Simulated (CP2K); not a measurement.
**CH4F2GeO (SMILES [CH3][Ge]([OH])([F])[F]), run twice**

Aim: energy and gradient of CH4F2GeO at GFN2-xTB.

The calculation is run with CP2K 2026.2.

5 further runs of the same task are left out: 1 that didn't finish, 4 set aside as unsound or not needed.

## (1) Starting point

The species is CH4F2GeO (9 atoms), meant as a singlet with charge 0. As SMILES, `[CH3][Ge]([OH])([F])[F]`. The coordinates come from a PBE0-D4/def2-TZVP relaxation. This is one conformer, not always the lowest.

Bond lengths: C1–Ge2 1.911 Å, Ge2–O3 1.747 Å, Ge2–F4 1.727 Å, Ge2–F5 1.727 Å, C1–H6 1.090 Å, C1–H7 1.090 Å, C1–H8 1.089 Å, O3–H9 0.961 Å. Some angles: C1–Ge2–O3 112.4°, C1–Ge2–F4 112.2°, C1–Ge2–F5 112.3°, O3–Ge2–F4 108.3°, O3–Ge2–F5 108.3°, F4–Ge2–F5 102.8°, Ge2–C1–H6 109.4°, Ge2–C1–H7 109.4°, Ge2–C1–H8 109.3°, Ge2–O3–H9 113.6°.

## (2) Try one

Contents of molecule.xyz:

```xyz
9

C     -1.292100    -0.309800    -0.204900
Ge     0.541800     0.224100    -0.136700
O      1.320900    -0.255100     1.352300
F      1.456300    -0.410400    -1.456600
F      1.656300    -0.410400    -1.456600
H     -1.832900     0.147500     0.623100
H     -1.356100    -1.394600    -0.126400
H     -1.727300     0.014500    -1.149400
H      2.243600     0.007700     1.405900
```

Contents of calc.inp:

```
&FORCE_EVAL
  METHOD QS
  &DFT
    &QS
      METHOD XTB
      EPS_DEFAULT 1.0E-10
      &XTB
        GFN_TYPE TBLITE
        &TBLITE
          METHOD GFN2
        &END TBLITE
        CHECK_ATOMIC_CHARGES F
      &END XTB
    &END QS
    &POISSON
      PERIODIC NONE
      POISSON_SOLVER ANALYTIC
    &END POISSON
    &SCF
      SCF_GUESS ATOMIC
      EPS_SCF 1.0E-06
      MAX_SCF 77
      ADDED_MOS 2
      &DIAGONALIZATION
        ALGORITHM STANDARD
      &END DIAGONALIZATION
      &MIXING
        METHOD DIRECT_P_MIXING
        ALPHA 0.4
      &END MIXING
    &END SCF
    &PRINT
      &MOMENTS
        PERIODIC F
        REFERENCE COM
        MAX_MOMENT 1
      &END MOMENTS
      &MO ON
        ENERGIES T
        OCCUPATION_NUMBERS T
        NDIGITS 6
        &EACH
          QS_SCF 0
        &END EACH
        ADD_LAST NUMERIC
      &END MO
      &HIRSHFELD OFF
      &END HIRSHFELD
    &END PRINT
  &END DFT
  &SUBSYS
    &CELL
      ABC 14.1 11.6 12.9
      PERIODIC NONE
    &END CELL
    &TOPOLOGY
      COORD_FILE_NAME molecule.xyz
      COORD_FILE_FORMAT XYZ
      &CENTER_COORDINATES
      &END CENTER_COORDINATES
    &END TOPOLOGY
  &END SUBSYS
  &PRINT
    &FORCES ON
    &END FORCES
  &END PRINT
&END FORCE_EVAL
&GLOBAL
  PROJECT_NAME calc
  RUN_TYPE ENERGY_FORCE
  PRINT_LEVEL MEDIUM
&END GLOBAL
```

On the command line:

```console
$ OMP_NUM_THREADS=1 cp2k.psmp -i calc.inp > calc.out 2>&1
```

What it wrote:

```text
CP2K| version string:                                       CP2K version 2026.2
[...]
 GLOBAL| Method name                                                        CP2K
[...]
 GLOBAL| Run type                                                   ENERGY_FORCE
[...]
                             - Atoms:                                          9
[...]
                             - Spherical basis functions:                     29
[...]
 *** WARNING in particle_methods.F:720 :: The distance between the atoms 4 ***
 *** and 5 is only 0.200 angstrom and thus smaller than the threshold of   ***
 *** 0.500 angstrom                                                        ***
[...]
 Number of electrons:                                                         32
[...]
  *** SCF run converged in    22 steps ***
[...]
  Fermi energy:                                                 0.34828292492675
[...]
 TB_DIPOLE| Moment [Debye]         26.04597768      -6.60157578     -35.43344208
 TB_DIPOLE| Derivative [a.u.]       0.00000000       0.00000000       0.00000000
[...]
 ENERGY| Total FORCE_EVAL ( QS ) energy [hartree]             63.294650919451378
 FORCES| Atomic forces [hartree/bohr]
 FORCES|   Atom     x               y               z               |f|
 FORCES|      1 -6.15289844E-02 -5.61808416E-02  1.40029245E-02   8.44877789E-02
 FORCES|      2  4.47680933E-01  1.54578364E-02 -9.26835290E-01   1.02940799E+00
 FORCES|      3 -1.46470853E-01 -2.33805187E-01  2.18623202E-01   3.52015171E-01
 FORCES|      4 -3.79984904E+02  5.67926671E-01  1.32998866E+00   3.79987656E+02
 FORCES|      5  3.79465107E+02 -2.99281949E-01 -5.37474274E-01   3.79465606E+02
 FORCES|      6 -1.02763406E-02  2.82283929E-03  4.12400397E-03   1.14271171E-02
 FORCES|      7 -4.85674620E-02 -1.29461270E-01 -1.07537991E-02   1.38689088E-01
 FORCES|      8 -1.10827282E-01  3.35111298E-02 -1.64556514E-01   2.01207675E-01
 FORCES|      9  4.49787089E-01  9.90107714E-02  7.28810923E-02   4.66286620E-01
 FORCES| Sum     2.49800181E-15  4.16333634E-17  4.44089210E-16
 FORCES| Total atomic force                                       2.53751090E-15
[...]
```

It took 1.1 s on 1 thread of Intel Xeon Platinum 8259CL at 2.50GHz (Skylake/Cascade Lake), shared host; peak memory 0.19 GiB.

## (3) Reading the log

It ran to the end. The result can't be trusted all the same.

Cause: two atoms lie on top of or far too near each other. As the program read them, the closest atoms are 0.20 Å apart, against 0.96 Å in the sound input.

## (4) Second attempt

molecule.xyz: that of step 2 with these lines changed.

```diff
@@ -6,3 +6,3 @@
 F      1.456300    -0.410400    -1.456600
-F      1.656300    -0.410400    -1.456600
+F      0.734400     1.929700    -0.324500
 H     -1.832900     0.147500     0.623100
```

Contents of run.inp:

```
&FORCE_EVAL
  METHOD QS
  &DFT
    ! Quickstep
    &QS
      METHOD XTB
      EPS_DEFAULT 1.0E-10
      &XTB
        GFN_TYPE TBLITE
        &TBLITE
          METHOD GFN2
        &END
        CHECK_ATOMIC_CHARGES F
      &END
    &END
    &POISSON
      PERIODIC NONE
      POISSON_SOLVER ANALYTIC
    &END
    ! self-consistent field
    &SCF
      SCF_GUESS ATOMIC
      EPS_SCF 1.0E-06
      MAX_SCF 150
      ADDED_MOS 2
      &DIAGONALIZATION
        ALGORITHM STANDARD
      &END
      &MIXING
        METHOD DIRECT_P_MIXING
        ALPHA 0.4
      &END
    &END
    &PRINT
      &MOMENTS
        PERIODIC F
        REFERENCE COM
        MAX_MOMENT 1
      &END
      &MO ON
        ENERGIES T
        OCCUPATION_NUMBERS T
        NDIGITS 6
        &EACH
          QS_SCF 0
        &END
        ADD_LAST NUMERIC
      &END
      &HIRSHFELD OFF
      &END
    &END
  &END
  ! atoms, cell and kinds
  &SUBSYS
    ! vacuum box
    &CELL
      ABC 14.1 13.3 12.9
      PERIODIC NONE
    &END
    &TOPOLOGY
      COORD_FILE_NAME molecule.xyz
      COORD_FILE_FORMAT XYZ
      &CENTER_COORDINATES
      &END
    &END
  &END
  &PRINT
    &FORCES ON
    &END
  &END
&END

&GLOBAL
  PROJECT run
  RUN_TYPE ENERGY_FORCE
  PRINT_LEVEL MEDIUM
&END
```

On the command line:

```console
$ OMP_NUM_THREADS=1 cp2k.psmp -i run.inp -o run.out
```

What it wrote:

```text
CP2K| version string:                                       CP2K version 2026.2
[...]
 GLOBAL| Method name                                                        CP2K
[...]
 GLOBAL| Run type                                                   ENERGY_FORCE
[...]
                             - Atoms:                                          9
[...]
                             - Spherical basis functions:                     29
[...]
 Number of electrons:                                                         32
[...]
  *** SCF run converged in    16 steps ***
[...]
  Fermi energy:                                                -0.20323405114909
[...]
 TB_DIPOLE| Moment [Debye]         -2.07319326      -1.23773203       1.24524509
 TB_DIPOLE| Derivative [a.u.]       0.00000000       0.00000000       0.00000000
[...]
 ENERGY| Total FORCE_EVAL ( QS ) energy [hartree]            -19.751106336981760
 FORCES| Atomic forces [hartree/bohr]
 FORCES|   Atom     x               y               z               |f|
 FORCES|      1 -1.37937204E-02 -3.71976783E-03 -1.05336958E-03   1.43252568E-02
 FORCES|      2  7.70059028E-03 -4.21543579E-03  1.36611290E-02   1.62387017E-02
 FORCES|      3  2.10988458E-03  6.28009676E-03 -1.15980762E-02   1.33568933E-02
 FORCES|      4  4.53258647E-03  1.55583714E-04 -2.22330176E-03   5.05090261E-03
 FORCES|      5  3.43481840E-03  3.62038962E-03 -5.38242065E-04   5.01945246E-03
 FORCES|      6  6.52678738E-05 -1.48750160E-03 -2.03409911E-03   2.52080941E-03
 FORCES|      7 -1.08132784E-03  2.22278926E-03 -1.96156074E-04   2.47962481E-03
 FORCES|      8 -1.42705200E-03 -1.18527961E-03  1.55559102E-03   2.42099743E-03
 FORCES|      9 -1.54104734E-03 -1.67087453E-03  2.42652481E-03   3.32485658E-03
 FORCES| Sum     1.15575952E-16  2.62376926E-17  8.54351312E-17
 FORCES| Total atomic force                                       1.46100577E-16
[...]
```

Run time: 1 s. Hardware: 1 thread of Intel Xeon Platinum 8259CL at 2.50GHz (Skylake/Cascade Lake), shared host; peak memory 0.19 GiB.

## (5) Summary of results

At GFN2-xTB:

| quantity | value |
| --- | --- |
| total energy | -19.75111 Eh |
| dipole moment (from atomic charges alone) | 2.72 D |
| HOMO energy | -12.84 eV |
| LUMO energy | -4.65 eV |
| HOMO–LUMO gap | 8.19 eV |
| largest force on an atom | 0.835 eV/Å |

In words: The first attempt's energy was +2259.790 eV off this one. The dipole comes from point charges on the atoms alone, without atomic dipoles, so it is partial. The largest force is 0.84 eV/Å: the shape isn't a stationary point for this species at this level.
